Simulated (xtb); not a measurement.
**GFN2-xTB run of CH7FNSi+ (SMILES [NH3+][SiH2]CF)**

What is the vertical singlet–triplet gap of CH7FNSi+ at GFN2-xTB? 

Program for the calculation: xtb 6.7.1.

2 further runs of the same task are left out: 2 set aside as unsound or not needed.

## Step 1: Starting point

CH7FNSi+: 11 atoms, total charge +1, spin state singlet. As SMILES, `[NH3+][SiH2]CF`. The shape is that of a GFN2-xTB optimisation. This is one conformer, not always the lowest.

Bond lengths: N1–Si2 1.948 Å, Si2–C3 1.916 Å, C3–F4 1.372 Å, N1–H5 1.022 Å, N1–H6 1.022 Å, N1–H7 1.022 Å, Si2–H8 1.456 Å, Si2–H9 1.456 Å, C3–H10 1.098 Å, C3–H11 1.098 Å. Some angles: N1–Si2–C3 102.6°, Si2–C3–F4 106.5°, N1–Si2–H8 100.6°, N1–Si2–H9 100.6°, C3–Si2–H8 114.8°, C3–Si2–H9 114.8°, Si2–N1–H5 112.5°, Si2–N1–H6 110.6°, Si2–N1–H7 112.5°, Si2–C3–H10 114.5°.

## Step 2: Energy and forces at GFN2-xTB

File mol.coord:

```
$coord
     -2.296017241420      1.748166740630     -0.461168763454  n
     -0.168790337452     -0.497753861226      1.535251298168  si
      2.466942969393     -1.364079905800     -0.791096047552  c
      4.067163051726     -2.968136132166      0.470598496816  f
     -3.018365052559      0.882199744020     -2.029433577019  h
     -3.800125853055      2.364538710699      0.580882913449  h
     -1.349755781775      3.320721232499     -1.063556760201  h
     -1.943866778096     -2.528925986280      2.078112921990  h
      0.591597660575      1.197991876707      3.564306929963  h
      1.823944758228     -2.394679842387     -2.473008990253  h
      3.627310398958      0.239976320566     -1.410888421907  h
$end
```

The run is started by

```sh
$ xtb mol.coord --chrg 1 --grad --gfn 2 --parallel 1 | tee run.log
```

Output:

```text
* xtb version 6.7.1
[...]
          :  # basis functions                  29          :
[...]
          :  # electrons                        26          :
[...]
          :  Hamiltonian                  GFN2-xTB          :
[...]
          :  net charge                          1          :
          :  unpaired electrons                  0          :
[...]
   *** convergence criteria satisfied after 12 iterations ***
[...]
         ::                     SUMMARY                     ::
         :::::::::::::::::::::::::::::::::::::::::::::::::::::
         :: total energy             -14.658992506432 Eh    ::
         :: gradient norm              0.000312390456 Eh/a0 ::
         :: HOMO-LUMO gap              4.648353583053 eV    ::
         ::.................................................::
         :: SCC energy               -14.783522251184 Eh    ::
         :: -> isotropic ES            0.135696447491 Eh    ::
         :: -> anisotropic ES         -0.008235241693 Eh    ::
         :: -> anisotropic XC         -0.005094239314 Eh    ::
         :: -> dispersion             -0.004032293750 Eh    ::
         :: repulsion energy           0.124529744752 Eh    ::
         :: add. restraining           0.000000000000 Eh    ::
         :: total charge               1.000000000000 e     ::
         :::::::::::::::::::::::::::::::::::::::::::::::::::::
[...]
        13        2.0000           -0.5886464             -16.0179 (HOMO)
        14                         -0.4178226             -11.3695 (LUMO)
[...]
     #   Z          covCN         q      C6AA      α(0)
     1   7 n        3.368    -0.313    28.041     7.865
     2  14 si       3.520     0.542    98.850    19.200
     3   6 c        3.502    -0.005    22.270     6.998
     4   9 f        0.800    -0.233    11.585     4.021
     5   1 h        0.859     0.250     0.885     1.473
     6   1 h        0.860     0.248     0.891     1.479
     7   1 h        0.859     0.250     0.885     1.473
     8   1 h        0.920     0.031     2.580     2.512
     9   1 h        0.920     0.030     2.582     2.513
    10   1 h        0.924     0.101     1.777     2.085
    11   1 h        0.924     0.101     1.776     2.084
[...]
     #   Z sym  total        # sym  WBO       # sym  WBO       # sym  WBO
 ---------------------------------------------------------------------------
     1   7 n    3.497 --     6 h    0.937     5 h    0.934     7 h    0.934
                             2 si   0.605
     2  14 si   3.387 --     3 c    0.925     8 h    0.887     9 h    0.887
                             1 n    0.605
     3   6 c    3.892 --     4 f    0.962    11 h    0.951    10 h    0.951
                             2 si   0.925
     4   9 f    1.026 --     3 c    0.962
     5   1 h    0.938 --     1 n    0.934
     6   1 h    0.938 --     1 n    0.937
     7   1 h    0.938 --     1 n    0.934
     8   1 h    0.999 --     2 si   0.887
     9   1 h    0.999 --     2 si   0.887
    10   1 h    0.990 --     3 c    0.951
[...]
molecular dipole:
                 x           y           z       tot (Debye)
 q only:       -1.859       1.260       0.022
   full:       -1.990       1.458      -0.248       6.302
molecular quadrupole (traceless):
[...]
          | TOTAL ENERGY              -14.658992506432 Eh   |
          | GRADIENT NORM               0.000312390456 Eh/α |
          | HOMO-LUMO GAP               4.648353583053 eV   |
           -------------------------------------------------
[...]
```

Standard error:

```text
normal termination of xtb
```

It took 0.051 s on 1 thread of Intel Xeon Platinum 8259CL at 2.50GHz (Skylake/Cascade Lake), shared host.

## Step 3: The triplet, same level

File mol.xyz:

```xyz
11
start
N     -1.21500     0.92509    -0.24404
Si    -0.08932    -0.26340     0.81242
C      1.30545    -0.72184    -0.41863
F      2.15225    -1.57067     0.24903
H     -1.59725     0.46684    -1.07393
H     -2.01094     1.25126     0.30739
H     -0.71426     1.75725    -0.56281
H     -1.02865    -1.33825     1.09969
H      0.31306     0.63395     1.88615
H      0.96519    -1.26721    -1.30866
H      1.91949     0.12699    -0.74661
```

The run is started by

```sh
$ xtb --chrg 1 -u 2 --grad -- mol.xyz > mol.out
```

Output:

```text
* xtb version 6.7.1
[...]
          :  # basis functions                  29          :
[...]
          :  # electrons                        26          :
[...]
          :  Hamiltonian                  GFN2-xTB          :
[...]
          :  net charge                          1          :
          :  unpaired electrons                  2          :
[...]
   *** convergence criteria satisfied after 18 iterations ***
[...]
         ::                     SUMMARY                     ::
         :::::::::::::::::::::::::::::::::::::::::::::::::::::
         :: total energy             -14.464327770202 Eh    ::
         :: gradient norm              0.083772016627 Eh/a0 ::
         :: HOMO-LUMO gap              1.326108822195 eV    ::
         ::.................................................::
         :: SCC energy               -14.588857514957 Eh    ::
         :: -> isotropic ES            0.110400921044 Eh    ::
         :: -> anisotropic ES         -0.006167632020 Eh    ::
         :: -> anisotropic XC         -0.001835453484 Eh    ::
         :: -> dispersion             -0.003935752242 Eh    ::
         :: repulsion energy           0.124529744755 Eh    ::
         :: add. restraining           0.000000000000 Eh    ::
         :: total charge               1.000000000000 e     ::
         :::::::::::::::::::::::::::::::::::::::::::::::::::::
[...]
        14        1.0000           -0.3979299             -10.8282 (HOMO)
        15                         -0.3491963              -9.5021 (LUMO)
[...]
     #   Z          covCN         q      C6AA      α(0)
     1   7 N        3.368    -0.296    27.620     7.806
     2  14 Si       3.520     0.338   104.072    19.700
     3   6 C        3.502     0.044    21.372     6.855
     4   9 F        0.800    -0.114    10.379     3.806
     5   1 H        0.859     0.230     0.967     1.540
     6   1 H        0.860     0.230     0.965     1.539
     7   1 H        0.859     0.230     0.967     1.541
     8   1 H        0.920     0.063     2.167     2.302
     9   1 H        0.920     0.063     2.168     2.303
    10   1 H        0.924     0.106     1.727     2.055
    11   1 H        0.924     0.107     1.726     2.055
[...]
     #   Z sym  total        # sym  WBO       # sym  WBO       # sym  WBO
 ---------------------------------------------------------------------------
     1   7 N    3.476 --     6 H    0.932     7 H    0.926     5 H    0.926
                             2 Si   0.588
     2  14 Si   2.654 --     8 H    0.738     9 H    0.738     1 N    0.588
                             3 C    0.533
     3   6 C    3.627 --     4 F    1.082    11 H    0.967    10 H    0.967
                             2 Si   0.533
     4   9 F    1.173 --     3 C    1.082
     5   1 H    0.946 --     1 N    0.926
     6   1 H    0.947 --     1 N    0.932
     7   1 H    0.946 --     1 N    0.926
     8   1 H    0.854 --     2 Si   0.738
     9   1 H    0.854 --     2 Si   0.738
    10   1 H    0.978 --     3 C    0.967
[...]
molecular dipole:
                 x           y           z       tot (Debye)
 q only:       -1.111       0.786      -0.068
   full:       -1.415       1.392      -1.066       5.727
molecular quadrupole (traceless):
[...]
          | TOTAL ENERGY              -14.464327770202 Eh   |
          | GRADIENT NORM               0.083772016627 Eh/α |
          | HOMO-LUMO GAP               1.326108822195 eV   |
           -------------------------------------------------
[...]
```

Standard error:

```text
normal termination of xtb
```

Wall time 0.047 s (1 thread of Intel Xeon Platinum 8259CL at 2.50GHz (Skylake/Cascade Lake), shared host).

## Step 4: What came out

Level: GFN2-xTB.

```
                                        quantity          value
                           singlet: total energy   -14.65899 Eh
                            singlet: HOMO energy      -16.02 eV
                            singlet: LUMO energy      -11.37 eV
                          singlet: HOMO–LUMO gap        4.65 eV
                      singlet: dispersion energy  -10.59 kJ/mol
               singlet: largest force on an atom     0.010 eV/Å
         singlet: mean polarisability (D4 model)     51.7 bohr³
                           triplet: total energy   -14.46433 Eh
            triplet: HOMO energy (partly filled)      -10.83 eV
                            triplet: LUMO energy       -9.50 eV
                      triplet: dispersion energy  -10.33 kJ/mol
               triplet: largest force on an atom     2.999 eV/Å
         triplet: mean polarisability (D4 model)     51.5 bohr³
vertical energy of the triplet above the singlet       5.297 eV
```

What this shows: The method runs without spin polarisation, so open shells lack the exchange term that lowers high spin: such gaps come out too high and can have the wrong sign. At this shape the triplet lies 5.30 eV (511 kJ/mol) above the singlet. Mulliken charges (singlet) run from -0.31 on N1 to +0.54 on Si2.
